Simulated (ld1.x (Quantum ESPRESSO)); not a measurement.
**Iodine: generating and testing a TM potential**

Do these settings give a usable potential? It is generated, then checked for transferability, scattering, ghosts and hardness.

Method: ld1.x (Quantum ESPRESSO) 7.5, PBE, scalar-relativistic.

## 1. The atom and the settings

The settings as typed:

```
element                 : iodine (I, Z = 53)
type                    : norm-conserving Troullier–Martins (Kleinman–Bylander form)
frozen core             : [Kr] 4d10
valence charge          : 7
reference configuration : 5s2 5p5
partial waves           : 5p (bound): rc 2.05 bohr; 5d channel at 0.5 Ry: rc 1.90 bohr; 5s (bound): rc 1.85 bohr
local potential         : the s channel
core correction         : Bessel-smoothed model core inside 1.10 bohr
```

The nodes and maxima of the atom's own shells, from an earlier all-electron run, set the scale for the radii.

All-electron outer shells of the reference configuration (PBE, scalar-relativistic, ld1.x):

```csv
shell,level (eV),outermost node (bohr),outermost maximum (bohr)
4p,-127.57,0.37,0.72
4d,-50.28,0.35,0.78
5s,-17.41,0.88,1.70
5p,-7.09,0.96,2.02
```

## 2. Generation

Input file I.in:

```
 &input
   title='I', zed=53., rel=1, dft='PBE', iswitch=3,
   config='[Kr] 4d10 5s2 5p5 5d-2',
   nld=3, rlderiv=2.25, eminld=-3.0, emaxld=5.0, deld=0.02
 /
 &inputp
   pseudotype=2, tm=.true., lloc=0,
   nlcc=.true., new_core_ps=.true., rcore=1.10,
   file_pseudopw='I.UPF', file_wfcaegen='ae.wfc', file_wfcncgen='nc.wfc', file_beta='beta', file_chi='chi'
 /
3
5P  2  1   5.00   0.00  2.05  2.05  0.0
5D  3  2  -2.00   0.50  1.90  1.90  0.0
5S  1  0   2.00   0.00  1.85  1.85  0.0
 &test
   configts(1)='5s2 5p5'
 /
```

Launch:

```sh
$ ld1.x < I.in > I.out
```

The output, I.out (without the banner and most projector matrices):

```text
     Program LD1 v.7.5
     --------------------------- All-electron run ----------------------------

     I
     scalar relativistic calculation

     atomic number is 53.00
     dft =PBE   lsd =0 sic =0 latt =0  beta=0.20 tr2=1.0E-14
     Exchange-correlation= PBE
                           (   1   4   3   4   0   0   0)
     mesh =1247 r(mesh) =  99.95380 a.u. xmin = -7.00 dx = 0.01250
     1 Ry =  13.60569312 eV, c = 137.03599908

     n l     nl                  e(Ry)          e(Ha)          e(eV)
     1 0     1S 1( 2.00)     -2424.3583     -1212.1792    -32985.0753
     2 0     2S 1( 2.00)      -374.5694      -187.2847     -5096.2757
     2 1     2P 1( 6.00)      -336.1798      -168.0899     -4573.9590
     3 0     3S 1( 2.00)       -75.5998       -37.7999     -1028.5883
     3 1     3P 1( 6.00)       -63.1611       -31.5805      -859.3504
     4 0     4S 1( 2.00)       -13.2735        -6.6367      -180.5947
     4 1     4P 1( 6.00)        -9.3762        -4.6881      -127.5694
     3 2     3D 1(10.00)       -44.5378       -22.2689      -605.9680
     4 2     4D 1(10.00)        -3.6954        -1.8477       -50.2791
     5 0     5S 1( 2.00)        -1.2794        -0.6397       -17.4072
     5 1     5P 1( 5.00)        -0.5208        -0.2604        -7.0858

     final scf error:  6.9E-15 reached in  24 iterations

     Etot =  -14232.800439 Ry,   -7116.400219 Ha, -193647.115053 eV

     Ekin =   14939.887313 Ry,    7469.943657 Ha,  203267.522078 eV
     Encl =  -34438.631382 Ry,  -17219.315691 Ha, -468561.450163 eV
     Eh   =    5627.968328 Ry,    2813.984164 Ha,   76572.409982 eV
     Exc  =    -362.024698 Ry,    -181.012349 Ha,   -4925.596949 eV

     normalization and overlap integrals

     s(1S/1S) =  1.000000  <r> =   0.0272  <r2> =    0.0010  r(max) =   0.0175
     s(2S/2S) =  1.000000  <r> =   0.1172  <r2> =    0.0162  r(max) =   0.0995
     s(2P/2P) =  1.000000  <r> =   0.1025  <r2> =    0.0128  r(max) =   0.0794
     s(3S/3S) =  1.000000  <r> =   0.3141  <r2> =    0.1127  r(max) =   0.2843
     s(3P/3P) =  1.000000  <r> =   0.3121  <r2> =    0.1130  r(max) =   0.2807
     s(4S/4S) =  1.000000  <r> =   0.7400  <r2> =    0.6185  r(max) =   0.6820
     s(4P/4P) =  1.000000  <r> =   0.7920  <r2> =    0.7147  r(max) =   0.7169
     s(3D/3D) =  1.000000  <r> =   0.2886  <r2> =    0.0986  r(max) =   0.2327
     s(4D/4D) =  1.000000  <r> =   0.9213  <r2> =    0.9944  r(max) =   0.7825
     s(5S/5S) =  1.000000  <r> =   1.9657  <r2> =    4.3827  r(max) =   1.6984
     s(5P/5P) =  1.000000  <r> =   2.4752  <r2> =    7.0926  r(max) =   2.0233

     ------------------------ End of All-electron run ------------------------

     --------------------- Generating NC pseudopotential ---------------------

      Generating local pot.: lloc=0, matching radius rcloc =   1.8500

      Computing core charge for nlcc:

       r > 1.11 : true rho core
      Core charge pseudized with two Bessel functions
      Integrated core pseudo-charge :  24.97

      Wfc   5P  rcut= 2.074  Using Troullier-Martins method

      Wfc   5D  rcut= 1.877  Using Troullier-Martins method

     ------------------- End of pseudopotential generation -------------------

     [... the all-electron block is printed once more ...]


     Computing logarithmic derivative in   2.25011
     Computing logarithmic derivative in   2.25011
     Computing the partial wave expansion
       no projector for channel:   0
     R is outside the sphere for l=    1 j= 0.00
     R is outside the sphere for l=    2 j= 0.00

     ---------------------- Testing the pseudopotential ----------------------

     I
     scalar relativistic calculation

     atomic number is 53.00   valence charge is  7.00
     dft =PBE   lsd =0 sic =0 latt =0  beta=0.20 tr2=1.0E-14
     mesh =1247 r(mesh) =  99.95380 xmin = -7.00 dx = 0.01250

     n l     nl             e AE (Ry)        e PS (Ry)    De AE-PS (Ry)
     1 0     5S   1( 2.00)       -1.27940       -1.27941        0.00001
     2 1     5P   1( 5.00)       -0.52079       -0.52080        0.00000

     eps = 5.1E-15  iter = 15

     Etot =  -14232.800439 Ry,   -7116.400219 Ha, -193647.115053 eV
     Etotps =   -88.113379 Ry,     -44.056689 Ha,   -1198.843593 eV

     Ekin =       6.275005 Ry,       3.137502 Ha,      85.375787 eV
     Encl =     -43.355372 Ry,     -21.677686 Ha,    -589.879882 eV
     Ehrt =      18.969829 Ry,       9.484914 Ha,     258.097670 eV
     Ecxc =     -70.525564 Ry,     -35.262782 Ha,    -959.549186 eV
     (Ecc =     -64.975396 Ry,     -32.487698 Ha,    -884.035295 eV)
     Epseu=       0.522724 Ry,       0.261362 Ha,       7.112018 eV

     ---------------------- End of pseudopotential test ----------------------
```

Wall time 1 s (1 thread of Neoverse-V2, shared host). This counts the later configuration tests of the new file too.

All-electron and pseudo partial waves u(r) = r·R(r), from the program's wave files:

| r (bohr) | 5p AE | 5p PS | 5s AE | 5s PS |
| --- | --- | --- | --- | --- |
| 0.103 | -0.0564 | 0.0026 | -0.1375 | 0.0181 |
| 0.205 | 0.2069 | 0.0102 | 0.2551 | 0.0374 |
| 0.308 | 0.1189 | 0.0233 | 0.1561 | 0.0599 |
| 0.410 | -0.1088 | 0.0418 | -0.1621 | 0.0868 |
| 0.513 | -0.2797 | 0.0665 | -0.3796 | 0.1205 |
| 0.615 | -0.3350 | 0.0973 | -0.4147 | 0.1626 |
| 0.718 | -0.2920 | 0.1353 | -0.3078 | 0.2156 |
| 0.820 | -0.1871 | 0.1800 | -0.1253 | 0.2798 |
| 0.923 | -0.0512 | 0.2321 | 0.0830 | 0.3566 |
| 1.025 | 0.0901 | 0.2901 | 0.2798 | 0.4421 |
| 1.128 | 0.2253 | 0.3535 | 0.4512 | 0.5334 |
| 1.230 | 0.3443 | 0.4190 | 0.5872 | 0.6216 |
| 1.332 | 0.4454 | 0.4840 | 0.6889 | 0.6999 |
| 1.435 | 0.5287 | 0.5457 | 0.7600 | 0.7621 |
| 1.538 | 0.5941 | 0.6001 | 0.8035 | 0.8036 |
| 1.640 | 0.6427 | 0.6443 | 0.8239 | 0.8239 |
| 1.743 | 0.6773 | 0.6776 | 0.8262 | 0.8262 |
| 1.845 | 0.6992 | 0.6992 | 0.8140 | 0.8140 |
| 1.948 | 0.7106 | 0.7106 | 0.7909 | 0.7909 |
| 2.050 | 0.7131 | 0.7131 | 0.7599 | 0.7599 |
| 2.153 | 0.7082 | 0.7082 | 0.7230 | 0.7230 |
| 2.255 | 0.6975 | 0.6975 | 0.6830 | 0.6830 |
| 2.358 | 0.6820 | 0.6820 | 0.6405 | 0.6405 |
| 2.460 | 0.6630 | 0.6630 | 0.5978 | 0.5978 |
| 2.562 | 0.6413 | 0.6413 | 0.5552 | 0.5552 |
| 2.665 | 0.6174 | 0.6174 | 0.5132 | 0.5132 |

## 3. Transferability test

Input file I.test.in:

```
 &input
   title='I', zed=53., rel=1, dft='PBE', iswitch=2,
   config='[Kr] 4d10 5s2 5p5 5d-2'
 /
 &test
   file_pseudo='I.UPF', nconf=8,
   configts(1)='5s2 5p5',
   configts(2)='5s2 5p4',
   configts(3)='5s2 5p3',
   configts(4)='5s2 5p2',
   configts(5)='5s1 5p5',
   configts(6)='5s2 5p4.5',
   configts(7)='5s1 5p6',
   configts(8)='5s2 5p1'
 /
```

Launch:

```sh
$ ld1.x < I.test.in > I.test.out
```

I.test.out, the pseudopotential blocks:

```text
     ---------------------- Testing the pseudopotential ----------------------

     I
     scalar relativistic calculation

     atomic number is 53.00   valence charge is  7.00
     dft =PBE   lsd =0 sic =0 latt =0  beta=0.20 tr2=1.0E-14
     mesh =1247 r(mesh) =  99.95380 xmin = -7.00 dx = 0.01250

     n l     nl             e AE (Ry)        e PS (Ry)    De AE-PS (Ry)
     1 0     5S   1( 2.00)       -1.27940       -1.27941        0.00001
     2 1     5P   1( 5.00)       -0.52079       -0.52080        0.00000

     eps = 4.0E-15  iter = 15

     Etot =  -14232.800439 Ry,   -7116.400219 Ha, -193647.115053 eV
     Etotps =   -88.113379 Ry,     -44.056689 Ha,   -1198.843591 eV

     Ekin =       6.275005 Ry,       3.137502 Ha,      85.375789 eV
     Encl =     -43.355372 Ry,     -21.677686 Ha,    -589.879881 eV
     Ehrt =      18.969829 Ry,       9.484914 Ha,     258.097670 eV
     Ecxc =     -70.525564 Ry,     -35.262782 Ha,    -959.549186 eV
     (Ecc =     -64.975396 Ry,     -32.487698 Ha,    -884.035295 eV)
     Epseu=       0.522724 Ry,       0.261362 Ha,       7.112018 eV

     ---------------------- End of pseudopotential test ----------------------

     ---------------------- Testing the pseudopotential ----------------------

     I
     [...]
     n l     nl             e AE (Ry)        e PS (Ry)    De AE-PS (Ry)
     1 0     5S   1( 2.00)       -1.92933       -1.92956        0.00023
     2 1     5P   1( 4.00)       -1.12812       -1.12822        0.00010

     eps = 9.8E-15  iter = 11

     Etot =  -14231.982320 Ry,   -7115.991160 Ha, -193635.983973 eV
     Etotps =   -87.295009 Ry,     -43.647504 Ha,   -1187.709103 eV
     dEtot_ae =       0.818119 Ry
     dEtot_ps =       0.818370 Ry,   Delta E=      -0.000251 Ry

     [...]
     ---------------------- End of pseudopotential test ----------------------

     ---------------------- Testing the pseudopotential ----------------------

     I
     [...]
     n l     nl             e AE (Ry)        e PS (Ry)    De AE-PS (Ry)
     1 0     5S   1( 2.00)       -2.64620       -2.64764        0.00144
     2 1     5P   1( 3.00)       -1.79929       -1.80020        0.00091

     eps = 5.4E-16  iter =  9

     Etot =  -14230.523651 Ry,   -7115.261826 Ha, -193616.137782 eV
     Etotps =   -85.835528 Ry,     -42.917764 Ha,   -1167.851846 eV
     dEtot_ae =       2.276787 Ry
     dEtot_ps =       2.277851 Ry,   Delta E=      -0.001064 Ry

     [...]
     ---------------------- End of pseudopotential test ----------------------

     ---------------------- Testing the pseudopotential ----------------------

     I
     [...]
     n l     nl             e AE (Ry)        e PS (Ry)    De AE-PS (Ry)
     1 0     5S   1( 2.00)       -3.41498       -3.41946        0.00448
     2 1     5P   1( 2.00)       -2.52054       -2.52377        0.00323

     eps = 8.3E-15  iter = 13

     Etot =  -14228.368071 Ry,   -7114.184035 Ha, -193586.809613 eV
     Etotps =   -83.677447 Ry,     -41.838724 Ha,   -1138.489667 eV
     dEtot_ae =       4.432368 Ry
     dEtot_ps =       4.435932 Ry,   Delta E=      -0.003563 Ry

     [...]
     ---------------------- End of pseudopotential test ----------------------

     ---------------------- Testing the pseudopotential ----------------------

     I
     [...]
     n l     nl             e AE (Ry)        e PS (Ry)    De AE-PS (Ry)
     1 0     5S   1( 1.00)       -1.98438       -1.98634        0.00197
     2 1     5P   1( 5.00)       -1.17158       -1.17197        0.00040

     eps = 4.9E-15  iter = 14

     Etot =  -14231.175313 Ry,   -7115.587657 Ha, -193625.004094 eV
     Etotps =   -86.487115 Ry,     -43.243557 Ha,   -1176.717141 eV
     dEtot_ae =       1.625126 Ry
     dEtot_ps =       1.626264 Ry,   Delta E=      -0.001139 Ry

     [...]
     ---------------------- End of pseudopotential test ----------------------

     ---------------------- Testing the pseudopotential ----------------------

     I
     [...]
     n l     nl             e AE (Ry)        e PS (Ry)    De AE-PS (Ry)
     1 0     5S   1( 2.00)       -1.59469       -1.59473        0.00004
     2 1     5P   1( 4.50)       -0.81530       -0.81530        0.00000

     eps = 8.2E-15  iter = 17

     Etot =  -14232.467336 Ry,   -7116.233668 Ha, -193642.582957 eV
     Etotps =   -87.780183 Ry,     -43.890092 Ha,   -1194.310236 eV
     dEtot_ae =       0.333103 Ry
     dEtot_ps =       0.333195 Ry,   Delta E=      -0.000093 Ry

     [...]
     ---------------------- End of pseudopotential test ----------------------

     ---------------------- Testing the pseudopotential ----------------------

     I
     [...]
     n l     nl             e AE (Ry)        e PS (Ry)    De AE-PS (Ry)
     1 0     5S   1( 1.00)       -1.33222       -1.33363        0.00141
     2 1     5P   1( 6.00)       -0.55997       -0.56001        0.00004

     eps = 9.6E-15  iter = 16

     Etot =  -14232.034993 Ry,   -7116.017496 Ha, -193636.700626 eV
     Etotps =   -87.347195 Ry,     -43.673597 Ha,   -1188.419130 eV
     dEtot_ae =       0.765446 Ry
     dEtot_ps =       0.766184 Ry,   Delta E=      -0.000737 Ry

     [...]
     ---------------------- End of pseudopotential test ----------------------

     ---------------------- Testing the pseudopotential ----------------------

     I
     [...]
     n l     nl             e AE (Ry)        e PS (Ry)    De AE-PS (Ry)
     1 0     5S   1( 2.00)       -4.22587       -4.23639        0.01053  !
     2 1     5P   1( 1.00)       -3.28265       -3.29087        0.00822  !

     eps = 3.1E-15  iter =  9

     Etot =  -14225.470376 Ry,   -7112.735188 Ha, -193547.384469 eV
     Etotps =   -80.773508 Ry,     -40.386754 Ha,   -1098.979565 eV
     dEtot_ae =       7.330063 Ry
     dEtot_ps =       7.339871 Ry,   Delta E=      -0.009808 Ry

     [...]
     ---------------------- End of pseudopotential test ----------------------
```

The tests as a table, with energies relative to 5s2 5p5.

```csv
valence configuration,charge,ΔE all-electron (eV),error AE − PS (meV)
5s2 5p4,+1,11.131,-3.4
5s2 5p3,+2,30.977,-14
5s2 5p2,+3,60.305,-48
5s1 5p5,+1,22.111,-15
5s2 5p4.5,+0.5,4.532,-1.3
5s1 5p6,0,10.414,-10
5s2 5p1,+4,99.731,-133
```

## 4. Does it scatter like the atom?

Taken from the files of the generation run. The phase is arctan(r·u′/u) with u = r·R, unwrapped, with energies in Ry. A pole is an energy at which the radial function vanishes at the test radius. The pseudo phase is shifted by a multiple of π to meet the all-electron one at the reference energy. Levels narrower than the energy grid can be missing from the poles. The last column is the largest difference on the grid between −1 and +1 Ry.

```tsv
channel	radius (bohr)	reference (Ry)	poles AE	poles PS	window around the reference with phases within 0.05 rad (Ry)	largest difference near zero (rad)
s	2.25	-1.28	0.55	0.51	below 3.2	0.006
p	2.25	-0.52	2.19	2.10	below 4.8	0.004
d	2.25	0.50	none	4.38	below 1.5	0.009
```

Phases (rad) along the scan:

| E (Ry) | d AE | d PS | s AE | s PS |
| --- | --- | --- | --- | --- |
| -3.00 | 1.363 | 1.321 | 1.103 | 1.101 |
| -2.52 | 1.327 | 1.302 | 0.933 | 0.930 |
| -2.04 | 1.296 | 1.277 | 0.512 | 0.508 |
| -1.56 | 1.259 | 1.245 | -0.455 | -0.456 |
| -1.08 | 1.212 | 1.202 | -1.113 | -1.113 |
| -0.60 | 1.147 | 1.139 | -1.359 | -1.361 |
| -0.12 | 1.045 | 1.041 | -1.478 | -1.480 |
| 0.36 | 0.867 | 0.866 | -1.549 | -1.553 |
| 0.84 | 0.509 | 0.505 | -1.600 | -1.606 |
| 1.32 | -0.164 | -0.201 | -1.641 | -1.650 |
| 1.80 | -0.805 | -0.861 | -1.678 | -1.691 |
| 2.28 | -1.134 | -1.185 | -1.714 | -1.734 |
| 2.76 | -1.301 | -1.347 | -1.754 | -1.785 |
| 3.24 | -1.399 | -1.442 | -1.801 | -1.853 |
| 3.72 | -1.464 | -1.507 | -1.862 | -1.958 |
| 4.20 | -1.511 | -1.555 | -1.949 | -2.155 |
| 4.68 | -1.548 | -1.595 | -2.092 | -2.619 |

## 5. Cutoff and ghost test in a Bessel basis

This step uses the generator's waves and projectors in a separate script. Basis: spherical Bessel functions vanishing at 20 bohr, q² up to the cutoff; potential fixed at the reference.

All-electron valence levels (Ry): 5p -0.5208, 5s -1.2794. The lowest levels of each channel (Ry) by cutoff; the last column sums, over occupied levels, occupation times the distance from the level at 400 Ry. A positive value at high cutoff is not a bound level.

| cutoff (Ry) | p #1 | d #1 | s #1 | f #1 | Σ f·Δε (mRy) |
| --- | --- | --- | --- | --- | --- |
| 8 | -0.4924 | 0.0397 | -1.1989 | 0.1154 | 303.0 |
| 12 | -0.5094 | 0.0377 | -1.2603 | 0.1154 | 95.1 |
| 18 | -0.5196 | -0.0296 | -1.2660 | 0.1154 | 32.8 |
| 25 | -0.5201 | -1.6837 | -1.2708 | 0.1154 | 21.0 |
| 30 | -0.5203 | -7.3470 | -1.2755 | 0.1154 | 10.1 |
| 35 | -0.5206 | -13.1963 | -1.2782 | 0.1154 | 3.2 |
| 40 | -0.5207 | -17.1088 | -1.2789 | 0.1154 | 1.3 |
| 50 | -0.5208 | -19.7343 | -1.2790 | 0.1154 | 0.9 |
| 60 | -0.5208 | -20.2935 | -1.2792 | 0.1154 | 0.4 |
| 400 | -0.5208 | -20.9077 | -1.2794 | 0.1154 | 0.0 |

The sum stays within 10 mRy from 35 Ry and within 1 mRy from 50 Ry. The sum leaves out empty levels, which can need more. Ghost test: ghost state, bound below the all-electron valence or empty levels of the same l: d at -284.5 eV.

## 6. Outcome

| quantity | value |
| --- | --- |
| cutoffs for 10 and 1 mRy, occupied levels | 35 Ry and 50 Ry |
| bound ghosts | d at -284.46 eV |
| largest test error (AE − PS) | -133 meV, for 5s2 5p1 |
| largest phase difference near zero energy, channels read | 0.009 rad |

In words: It has a bound ghost (d), a state that the atom doesn't have, and that rules the file out. The worst unpolarised test, 5s2 5p1, is off by 133 meV on 99.7 eV; by total energies transferability rates as fair for so large an energy. That test lies far up in energy; among those under 40 eV, nearer to bonding, the largest error is 15 meV. The potential is soft on the atom at that tolerance: the looser tolerance needs 35 Ry. The slowest occupied level is 5s: taken alone it needs 40 Ry to come within 1 mRy, against 21 Ry for 5p. Near zero energy the phases of the channels with partial waves agree within 0.009 rad. These are tests on the free atom; a crystal test is still owed.
